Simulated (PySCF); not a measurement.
# How the numerical set-up moves the result for GaSe, part 2 of 3

PySCF 2.14.0; each run moves one setting of the base script, with the edits that it forces. The steps go on from the part before.

## 3. Ano-rcc-vdzp (X2C on)

Run 1 changes basis set: sto-3g → ano-rcc-vdzp; spin-free X2C: off → on.

Input file input.py:

```python
from pyscf import gto, scf
from pyscf.geomopt.geometric_solver import optimize

mol = gto.M(
    atom='Ga 0 0 0; Se 0 0 2.436',
    basis='ano-rcc-vdzp',
    charge=0,
    spin=1,
    symmetry=True,
    verbose=4,
)
mf = scf.UHF(mol)
mf = mf.sfx2c1e()
mf = mf.density_fit(auxbasis='def2-universal-jkfit')
mf = mf.newton()
mf.kernel()
mol_eq = optimize(mf, maxsteps=30)
print('optimised geometry (angstrom)')
print(mol_eq.tostring('raw'))
print('orbital energies (hartree):', [e[max(0, n-3):n+3].round(4) for e, n in zip(mf.mo_energy, mol.nelec)])
```

Launch:

```sh
OMP_NUM_THREADS=1 python input.py
```

The log of the run:

```text
[lines on the frontier levels of each cycle are left out]
[... 19 set-up lines left out, the same as in an earlier log ...]
num. orbitals of irrep A1 = 22
num. orbitals of irrep E1x = 12
num. orbitals of irrep E1y = 12
num. orbitals of irrep E2x = 4
num. orbitals of irrep E2y = 4
number of shells = 6
number of NR pGTOs = 252
number of NR cGTOs = 54
basis = ano-rcc-vdzp
[... 4 set-up lines left out, the same as in an earlier log ...]
******** <class 'pyscf.soscf.newton_ah.SecondOrderDFsfX2C1eSymAdaptedUHF'> ********
method = SecondOrderDFsfX2C1eSymAdaptedUHF
[... 13 set-up lines left out, the same as in an earlier log ...]
******** <class 'pyscf.x2c.sfx2c1e.SpinFreeX2CHelper'> ********
approx = 1e
xuncontract = 1
******** <class 'pyscf.df.df_jk.DFsfX2C1eSymAdaptedUHF'> Newton solver flags ********
[... 19 set-up lines left out, the same as in an earlier log ...]
[... 1 set-up line left out, the same as in an earlier log ...]
[... 1 set-up line left out, the same as in an earlier log ...]
[... 1 set-up line left out, the same as in an earlier log ...]
[... 1 set-up line left out, the same as in an earlier log ...]
Initial guess E= -4370.23689115249  |g|= 0.272426
macro= 0  E= -4370.32097182795  delta_E= -0.0840807  |g|= 0.0298533  4 KF 23 JK
macro= 1  E= -4370.32281104647  delta_E= -0.00183922  |g|= 0.00058616  4 KF 13 JK
macro= 2  E= -4370.32281107509  delta_E= -2.86191e-08  |g|= 1.96325e-05  2 KF 8 JK
macro= 3  E= -4370.32281107509  delta_E= 9.09495e-13  |g|= 4.97694e-06  1 KF 2 JK
Canonicalize SCF orbitals
macro X = 4  E=-4370.32281107509  |g|= 4.97694e-06  total 12 KF 51 JK
converged SCF energy = -4370.32281107509  <S^2> = 0.79331346  2S+1 = 2.0428543
Create scanner for <class 'pyscf.df.grad.uhf.Gradients'>
Create scanner for <class 'pyscf.soscf.newton_ah.SecondOrderDFsfX2C1eSymAdaptedUHF'>
input.py

Current date and time:

#|     Arguments passed to driver run_optimizer():      |#
logIni                    <dir>
maxiter                   30
----------------------------------------------------------
Custom engine selected.
Bonds will be generated from interatomic distances less than 1.20 times sum of covalent radii
6 internal coordinates being used (instead of 6 Cartesians)
Internal coordinate system (atoms numbered from 1):
Distance 1-2
Translation-X 1-2
Translation-Y 1-2
Translation-Z 1-2
Rotation-A 1-2
Rotation-B 1-2
Rotation-C 1-2
> ===== Optimization Info: ====
> Job type: Energy minimization
> Maximum number of optimization cycles: 30
> Initial / maximum trust radius (Angstrom): 0.100 / 0.300
> Convergence Criteria:
> Will converge when all 5 criteria are reached:
>  |Delta-E| < 1.00e-06
>  RMS-Grad  < 3.00e-04
>  Max-Grad  < 4.50e-04
>  RMS-Disp  < 1.20e-03
>  Max-Disp  < 1.80e-03
> === End Optimization Info ===

Geometry optimization cycle 1
Cartesian coordinates (Angstrom)
 Atom        New coordinates             dX        dY        dZ
  Ga   0.000000   0.000000   0.000000    0.000000  0.000000  0.000000
  Se   0.000000   0.000000   2.436000    0.000000  0.000000  0.000000

WARN: Mole.unit (angstrom) is changed to Bohr

New geometry
   1 Ga     0.000000000000   0.000000000000   0.000000000000 AA    0.000000000000   0.000000000000   0.000000000000 Bohr
   2 Se     0.000000000000   0.000000000000   2.436000000000 AA    0.000000000000   0.000000000000   4.603372839440 Bohr
Freeze 0 electrons in irreps []
    65 free electrons in irreps A1 E1x E1y E2x E2y

******** <class 'pyscf.scf.hf.SecondOrderDFsfX2C1eSymAdaptedUHF_Scanner'> ********
method = SecondOrderDFsfX2C1eSymAdaptedUHF_Scanner
initial guess = minao
damping factor = 0
level_shift factor = 0
DIIS = <class 'pyscf.scf.diis.CDIIS'>
diis_start_cycle = 1
diis_space = 8
diis_damp = 0
SCF conv_tol = 1e-09
SCF conv_tol_grad = None
SCF max_cycles = 50
direct_scf = False
number electrons alpha = 33  beta = 32

******** <class 'pyscf.x2c.sfx2c1e.SpinFreeX2CHelper'> ********
approx = 1e
xuncontract = 1
******** <class 'pyscf.df.df_jk.DFsfX2C1eSymAdaptedUHF'> Newton solver flags ********
SCF tol = 1e-09
conv_tol_grad = None
max. SCF cycles = 50
direct_scf = False
max_cycle_inner = 12
max_stepsize = 0.05
ah_start_tol = 1e+09
ah_level_shift = 0
ah_conv_tol = 1e-12
ah_lindep = 1e-14
ah_start_cycle = 1
ah_max_cycle = 40
ah_grad_trust_region = 2.5
kf_interval = 4
kf_trust_region = 5
canonicalization = True
Set conv_tol_grad to 3.16228e-05
******** <class 'pyscf.df.df.DF'> ********
auxbasis = def2-universal-jkfit
Initial guess E= -4370.32281107511  |g|= 1.60742e-06
macro= 0  E= -4370.32281107512  delta_E= -7.27596e-12  |g|= 1.60742e-06  1 KF 2 JK
Canonicalize SCF orbitals
macro X = 1  E=-4370.32281107512  |g|= 1.60742e-06  total 2 KF 4 JK
converged SCF energy = -4370.32281107512  <S^2> = 0.7933124  2S+1 = 2.0428533

******** <class 'pyscf.grad.rhf.Gradients_Scanner'> for <class 'pyscf.scf.hf.SecondOrderDFsfX2C1eSymAdaptedUHF_Scanner'> ********
unit = Eh/Bohr
--------------- SecondOrderDFsfX2C1eSymAdaptedUHF_Scanner gradients ---------------
         x                y                z
0 Ga     0.0000000000     0.0000000000    -0.0217874916
1 Se     0.0000000000     0.0000000000     0.0217874916
----------------------------------------------
cycle 1: E = -4370.32281108  dE = -4370.32  norm(grad) = 0.0308122
Step    0 : Gradient = 2.179e-02/2.179e-02 (rms/max) Energy = -4370.3228110751
Hessian Eigenvalues: 5.00000e-02 5.00000e-02 5.00000e-02 ... 5.00000e-02 5.00000e-02 1.06396e-01

Geometry optimization cycle 2
Cartesian coordinates (Angstrom)
 Atom        New coordinates             dX        dY        dZ
  Ga   0.000000   0.000000   0.054182    0.000000  0.000000  0.054182
  Se   0.000000   0.000000   2.381818    0.000000  0.000000 -0.054182
New geometry
   1 Ga     0.000000000000   0.000000000000   0.054181968312 AA    0.000000000000   0.000000000000   0.102389080999 Bohr
   2 Se     0.000000000000   0.000000000000   2.381818031687 AA    0.000000000000   0.000000000000   4.500983758439 Bohr
Freeze 0 electrons in irreps []
    65 free electrons in irreps A1 E1x E1y E2x E2y

******** <class 'pyscf.scf.hf.SecondOrderDFsfX2C1eSymAdaptedUHF_Scanner'> ********
method = SecondOrderDFsfX2C1eSymAdaptedUHF_Scanner
initial guess = minao
damping factor = 0
level_shift factor = 0
DIIS = <class 'pyscf.scf.diis.CDIIS'>
diis_start_cycle = 1
diis_space = 8
diis_damp = 0
SCF conv_tol = 1e-09
SCF conv_tol_grad = None
SCF max_cycles = 50
direct_scf = False
number electrons alpha = 33  beta = 32

******** <class 'pyscf.x2c.sfx2c1e.SpinFreeX2CHelper'> ********
approx = 1e
xuncontract = 1
******** <class 'pyscf.df.df_jk.DFsfX2C1eSymAdaptedUHF'> Newton solver flags ********
SCF tol = 1e-09
conv_tol_grad = None
max. SCF cycles = 50
direct_scf = False
max_cycle_inner = 12
max_stepsize = 0.05
ah_start_tol = 1e+09
ah_level_shift = 0
ah_conv_tol = 1e-12
ah_lindep = 1e-14
ah_start_cycle = 1
ah_max_cycle = 40
ah_grad_trust_region = 2.5
kf_interval = 4
kf_trust_region = 5
canonicalization = True
Set conv_tol_grad to 3.16228e-05
******** <class 'pyscf.df.df.DF'> ********
auxbasis = def2-universal-jkfit
Initial guess E= -4370.32586980401  |g|= 0.011728
macro= 0  E= -4370.3263996539  delta_E= -0.00052985  |g|= 0.000123768  3 KF 14 JK
macro= 1  E= -4370.3263996539  delta_E= -3.63798e-12  |g|= 9.46699e-06  1 KF 2 JK
Canonicalize SCF orbitals
macro X = 2  E=-4370.3263996539  |g|= 9.46699e-06  total 5 KF 19 JK
converged SCF energy = -4370.3263996539  <S^2> = 0.78934489  2S+1 = 2.0389653

******** <class 'pyscf.grad.rhf.Gradients_Scanner'> for <class 'pyscf.scf.hf.SecondOrderDFsfX2C1eSymAdaptedUHF_Scanner'> ********
unit = Eh/Bohr
--------------- SecondOrderDFsfX2C1eSymAdaptedUHF_Scanner gradients ---------------
         x                y                z
0 Ga     0.0000000000     0.0000000000    -0.0123602043
1 Se     0.0000000000     0.0000000000     0.0123602043
----------------------------------------------
cycle 2: E = -4370.32639965  dE = -0.00358858  norm(grad) = 0.01748
Step    1 : Displace = 5.418e-02/5.418e-02 (rms/max) Trust = 1.000e-01 (=) Grad = 1.236e-02/1.236e-02 (rms/max) E (change) = -4370.3263996539 (-3.589e-03) Quality = 1.609
Hessian Eigenvalues: 4.60366e-02 5.00000e-02 5.00000e-02 ... 5.00000e-02 5.00000e-02 5.00000e-02

Geometry optimization cycle 3
Cartesian coordinates (Angstrom)
 Atom        New coordinates             dX        dY        dZ
  Ga   0.000000   0.000000   0.125220    0.000000  0.000000  0.071038
  Se   0.000000   0.000000   2.310780    0.000000  0.000000 -0.071038
New geometry
   1 Ga     0.000000000000   0.000000000000   0.125220451554 AA    0.000000000000   0.000000000000   0.236632358632 Bohr
   2 Se     0.000000000000   0.000000000000   2.310779548495 AA    0.000000000000   0.000000000000   4.366740480902 Bohr
Freeze 0 electrons in irreps []
    65 free electrons in irreps A1 E1x E1y E2x E2y

******** <class 'pyscf.scf.hf.SecondOrderDFsfX2C1eSymAdaptedUHF_Scanner'> ********
method = SecondOrderDFsfX2C1eSymAdaptedUHF_Scanner
initial guess = minao
damping factor = 0
level_shift factor = 0
DIIS = <class 'pyscf.scf.diis.CDIIS'>
diis_start_cycle = 1
diis_space = 8
diis_damp = 0
SCF conv_tol = 1e-09
SCF conv_tol_grad = None
SCF max_cycles = 50
direct_scf = False
number electrons alpha = 33  beta = 32

******** <class 'pyscf.x2c.sfx2c1e.SpinFreeX2CHelper'> ********
approx = 1e
xuncontract = 1
******** <class 'pyscf.df.df_jk.DFsfX2C1eSymAdaptedUHF'> Newton solver flags ********
SCF tol = 1e-09
conv_tol_grad = None
max. SCF cycles = 50
direct_scf = False
max_cycle_inner = 12
max_stepsize = 0.05
ah_start_tol = 1e+09
ah_level_shift = 0
ah_conv_tol = 1e-12
ah_lindep = 1e-14
ah_start_cycle = 1
ah_max_cycle = 40
ah_grad_trust_region = 2.5
kf_interval = 4
kf_trust_region = 5
canonicalization = True
Set conv_tol_grad to 3.16228e-05
******** <class 'pyscf.df.df.DF'> ********
auxbasis = def2-universal-jkfit
Initial guess E= -4370.32552729947  |g|= 0.017281
macro= 0  E= -4370.32682371686  delta_E= -0.00129642  |g|= 5.19789e-05  4 KF 17 JK
macro= 1  E= -4370.32682371686  delta_E= 9.09495e-13  |g|= 8.71097e-06  1 KF 2 JK
Canonicalize SCF orbitals
macro X = 2  E=-4370.32682371686  |g|= 8.71097e-06  total 6 KF 22 JK
converged SCF energy = -4370.32682371686  <S^2> = 0.77836139  2S+1 = 2.0281631

******** <class 'pyscf.grad.rhf.Gradients_Scanner'> for <class 'pyscf.scf.hf.SecondOrderDFsfX2C1eSymAdaptedUHF_Scanner'> ********
unit = Eh/Bohr
--------------- SecondOrderDFsfX2C1eSymAdaptedUHF_Scanner gradients ---------------
         x                y                z
0 Ga     0.0000000000     0.0000000000     0.0125331759
1 Se     0.0000000000     0.0000000000    -0.0125331759
----------------------------------------------
cycle 3: E = -4370.32682372  dE = -0.000424063  norm(grad) = 0.0177246
Step    2 : Displace = 7.104e-02/7.104e-02 (rms/max) Trust = 1.414e-01 (+) Grad = 1.253e-02/1.253e-02 (rms/max) E (change) = -4370.3268237169 (-4.241e-04) Quality = 0.256
Hessian Eigenvalues: 5.00000e-02 5.00000e-02 5.00000e-02 ... 5.00000e-02 5.00000e-02 9.27174e-02

Geometry optimization cycle 4
Cartesian coordinates (Angstrom)
 Atom        New coordinates             dX        dY        dZ
  Ga   0.000000   0.000000   0.089454    0.000000  0.000000 -0.035766
  Se   0.000000   0.000000   2.346546    0.000000  0.000000  0.035766
New geometry
   1 Ga     0.000000000000   0.000000000000   0.089454404440 AA    0.000000000000   0.000000000000   0.169044325027 Bohr
   2 Se     0.000000000000   0.000000000000   2.346545595589 AA    0.000000000000   0.000000000000   4.434328514468 Bohr
Freeze 0 electrons in irreps []
    65 free electrons in irreps A1 E1x E1y E2x E2y

******** <class 'pyscf.scf.hf.SecondOrderDFsfX2C1eSymAdaptedUHF_Scanner'> ********
method = SecondOrderDFsfX2C1eSymAdaptedUHF_Scanner
initial guess = minao
damping factor = 0
level_shift factor = 0
DIIS = <class 'pyscf.scf.diis.CDIIS'>
diis_start_cycle = 1
diis_space = 8
diis_damp = 0
SCF conv_tol = 1e-09
SCF conv_tol_grad = None
SCF max_cycles = 50
direct_scf = False
number electrons alpha = 33  beta = 32

******** <class 'pyscf.x2c.sfx2c1e.SpinFreeX2CHelper'> ********
approx = 1e
xuncontract = 1
******** <class 'pyscf.df.df_jk.DFsfX2C1eSymAdaptedUHF'> Newton solver flags ********
SCF tol = 1e-09
conv_tol_grad = None
max. SCF cycles = 50
direct_scf = False
max_cycle_inner = 12
max_stepsize = 0.05
ah_start_tol = 1e+09
ah_level_shift = 0
ah_conv_tol = 1e-12
ah_lindep = 1e-14
ah_start_cycle = 1
ah_max_cycle = 40
ah_grad_trust_region = 2.5
kf_interval = 4
kf_trust_region = 5
canonicalization = True
Set conv_tol_grad to 3.16228e-05
******** <class 'pyscf.df.df.DF'> ********
auxbasis = def2-universal-jkfit
Initial guess E= -4370.32705235142  |g|= 0.00958129
macro= 0  E= -4370.3274323773  delta_E= -0.000380026  |g|= 0.000126248  3 KF 13 JK
macro= 1  E= -4370.32743237731  delta_E= -6.36646e-12  |g|= 9.17614e-06  1 KF 2 JK
Canonicalize SCF orbitals
macro X = 2  E=-4370.32743237731  |g|= 9.17614e-06  total 5 KF 18 JK
converged SCF energy = -4370.32743237731  <S^2> = 0.78438397  2S+1 = 2.0340934

******** <class 'pyscf.grad.rhf.Gradients_Scanner'> for <class 'pyscf.scf.hf.SecondOrderDFsfX2C1eSymAdaptedUHF_Scanner'> ********
unit = Eh/Bohr
--------------- SecondOrderDFsfX2C1eSymAdaptedUHF_Scanner gradients ---------------
         x                y                z
0 Ga     0.0000000000     0.0000000000    -0.0024860660
1 Se     0.0000000000     0.0000000000     0.0024860660
----------------------------------------------
cycle 4: E = -4370.32743238  dE = -0.00060866  norm(grad) = 0.00351583
Step    3 : Displace = 3.577e-02/3.577e-02 (rms/max) Trust = 1.414e-01 (=) Grad = 2.486e-03/2.486e-03 (rms/max) E (change) = -4370.3274323773 (-6.087e-04) Quality = 0.719
Hessian Eigenvalues: 5.00000e-02 5.00000e-02 5.00000e-02 ... 5.00000e-02 5.00000e-02 1.11109e-01

Geometry optimization cycle 5
Cartesian coordinates (Angstrom)
 Atom        New coordinates             dX        dY        dZ
  Ga   0.000000   0.000000   0.095375    0.000000  0.000000  0.005920
  Se   0.000000   0.000000   2.340625    0.000000  0.000000 -0.005920
New geometry
   1 Ga     0.000000000000   0.000000000000   0.095374593646 AA    0.000000000000   0.000000000000   0.180231861232 Bohr
   2 Se     0.000000000000   0.000000000000   2.340625406387 AA    0.000000000000   0.000000000000   4.423140978271 Bohr
Freeze 0 electrons in irreps []
    65 free electrons in irreps A1 E1x E1y E2x E2y

******** <class 'pyscf.scf.hf.SecondOrderDFsfX2C1eSymAdaptedUHF_Scanner'> ********
method = SecondOrderDFsfX2C1eSymAdaptedUHF_Scanner
initial guess = minao
damping factor = 0
level_shift factor = 0
DIIS = <class 'pyscf.scf.diis.CDIIS'>
diis_start_cycle = 1
diis_space = 8
diis_damp = 0
SCF conv_tol = 1e-09
SCF conv_tol_grad = None
SCF max_cycles = 50
direct_scf = False
number electrons alpha = 33  beta = 32

******** <class 'pyscf.x2c.sfx2c1e.SpinFreeX2CHelper'> ********
approx = 1e
xuncontract = 1
******** <class 'pyscf.df.df_jk.DFsfX2C1eSymAdaptedUHF'> Newton solver flags ********
SCF tol = 1e-09
conv_tol_grad = None
max. SCF cycles = 50
direct_scf = False
max_cycle_inner = 12
max_stepsize = 0.05
ah_start_tol = 1e+09
ah_level_shift = 0
ah_conv_tol = 1e-12
ah_lindep = 1e-14
ah_start_cycle = 1
ah_max_cycle = 40
ah_grad_trust_region = 2.5
kf_interval = 4
kf_trust_region = 5
canonicalization = True
Set conv_tol_grad to 3.16228e-05
******** <class 'pyscf.df.df.DF'> ********
auxbasis = def2-universal-jkfit
Initial guess E= -4370.32745538686  |g|= 0.00150899
macro= 0  E= -4370.32746503654  delta_E= -9.64968e-06  |g|= 0.000212564  2 KF 11 JK
macro= 1  E= -4370.32746503654  delta_E= 1.81899e-12  |g|= 8.48769e-06  1 KF 2 JK
Canonicalize SCF orbitals
macro X = 2  E=-4370.32746503654  |g|= 8.48769e-06  total 4 KF 16 JK
converged SCF energy = -4370.32746503654  <S^2> = 0.78341889  2S+1 = 2.0331443

******** <class 'pyscf.grad.rhf.Gradients_Scanner'> for <class 'pyscf.scf.hf.SecondOrderDFsfX2C1eSymAdaptedUHF_Scanner'> ********
unit = Eh/Bohr
--------------- SecondOrderDFsfX2C1eSymAdaptedUHF_Scanner gradients ---------------
         x                y                z
0 Ga     0.0000000000     0.0000000000    -0.0004089482
1 Se     0.0000000000     0.0000000000     0.0004089482
----------------------------------------------
cycle 5: E = -4370.32746504  dE = -3.26592e-05  norm(grad) = 0.00057834
Step    4 : Displace = 5.920e-03/5.920e-03 (rms/max) Trust = 1.414e-01 (=) Grad = 4.089e-04/4.089e-04 (rms/max) E (change) = -4370.3274650365 (-3.266e-05) Quality = 1.174
Hessian Eigenvalues: 5.00000e-02 5.00000e-02 5.00000e-02 ... 5.00000e-02 5.00000e-02 9.28318e-02

Geometry optimization cycle 6
Cartesian coordinates (Angstrom)
 Atom        New coordinates             dX        dY        dZ
  Ga   0.000000   0.000000   0.096540    0.000000  0.000000  0.001166
  Se   0.000000   0.000000   2.339460    0.000000  0.000000 -0.001166
New geometry
   1 Ga     0.000000000000   0.000000000000   0.096540175305 AA    0.000000000000   0.000000000000   0.182434491344 Bohr
   2 Se     0.000000000000   0.000000000000   2.339459824725 AA    0.000000000000   0.000000000000   4.420938348154 Bohr
Freeze 0 electrons in irreps []
    65 free electrons in irreps A1 E1x E1y E2x E2y

******** <class 'pyscf.scf.hf.SecondOrderDFsfX2C1eSymAdaptedUHF_Scanner'> ********
method = SecondOrderDFsfX2C1eSymAdaptedUHF_Scanner
initial guess = minao
damping factor = 0
level_shift factor = 0
DIIS = <class 'pyscf.scf.diis.CDIIS'>
diis_start_cycle = 1
diis_space = 8
diis_damp = 0
SCF conv_tol = 1e-09
SCF conv_tol_grad = None
SCF max_cycles = 50
direct_scf = False
number electrons alpha = 33  beta = 32

******** <class 'pyscf.x2c.sfx2c1e.SpinFreeX2CHelper'> ********
approx = 1e
xuncontract = 1
******** <class 'pyscf.df.df_jk.DFsfX2C1eSymAdaptedUHF'> Newton solver flags ********
SCF tol = 1e-09
conv_tol_grad = None
max. SCF cycles = 50
direct_scf = False
max_cycle_inner = 12
max_stepsize = 0.05
ah_start_tol = 1e+09
ah_level_shift = 0
ah_conv_tol = 1e-12
ah_lindep = 1e-14
ah_start_cycle = 1
ah_max_cycle = 40
ah_grad_trust_region = 2.5
kf_interval = 4
kf_trust_region = 5
canonicalization = True
Set conv_tol_grad to 3.16228e-05
******** <class 'pyscf.df.df.DF'> ********
auxbasis = def2-universal-jkfit
Initial guess E= -4370.32746552323  |g|= 0.000299963
macro= 0  E= -4370.32746590532  delta_E= -3.82094e-07  |g|= 4.39052e-05  2 KF 10 JK
macro= 1  E= -4370.32746590532  delta_E= 4.54747e-12  |g|= 4.71934e-06  1 KF 2 JK
Canonicalize SCF orbitals
macro X = 2  E=-4370.32746590532  |g|= 4.71934e-06  total 4 KF 15 JK
converged SCF energy = -4370.32746590532  <S^2> = 0.78322631  2S+1 = 2.0329548

******** <class 'pyscf.grad.rhf.Gradients_Scanner'> for <class 'pyscf.scf.hf.SecondOrderDFsfX2C1eSymAdaptedUHF_Scanner'> ********
unit = Eh/Bohr
--------------- SecondOrderDFsfX2C1eSymAdaptedUHF_Scanner gradients ---------------
         x                y                z
0 Ga     0.0000000000     0.0000000000     0.0000161046
1 Se     0.0000000000     0.0000000000    -0.0000161046
----------------------------------------------
cycle 6: E = -4370.32746591  dE = -8.68778e-07  norm(grad) = 2.27754e-05
Step    5 : Displace = 1.166e-03/1.166e-03 (rms/max) Trust = 2.000e-01 (+) Grad = 1.610e-05/1.610e-05 (rms/max) E (change) = -4370.3274659053 (-8.688e-07) Quality = 0.964
Hessian Eigenvalues: 5.00000e-02 5.00000e-02 5.00000e-02 ... 5.00000e-02 5.00000e-02 9.28318e-02
Converged! =D

    #| If this code has benefited your research, please support us by citing: |#
    #| Wang, L.-P.; Song, C.C. (2016) "Geometry optimization made simple with |#
    #| translation and rotation coordinates", J. Chem, Phys. 144, 214108.     |#
    #|                                     |#
optimised geometry (angstrom)
Ga          0.00000000        0.00000000        0.09654018
Se          0.00000000        0.00000000        2.33945982
orbital energies (hartree): [array([-0.3686, -0.3297, -0.3297,  0.0222,  0.0222,  0.1108]), array([-0.4588, -0.3136, -0.3136, -0.0378,  0.031 ,  0.031 ])]
```

It took 34 s on 1 thread of Arm Neoverse V2, shared host; peak memory 0.22 GiB.

This run: at the starting geometry E(SCF) = -4370.322811 Eh, 4 macro-iterations, ⟨S²⟩ = 0.793, optimised bond 2.243 Å in 6 steps; the optimisation lowers the energy by 0.127 eV.

The steps of the relaxation:

```csv
step,energy from step 1 (hartree)
1,0.000000
2,-0.003589
3,-0.004013
4,-0.004621
5,-0.004654
6,-0.004655
```

The bond:

```csv
bond,before (Å),after (Å),change (Å)
Ga1–Se2,2.436,2.243,-0.193
```

(Continued in part 3 of 3.)
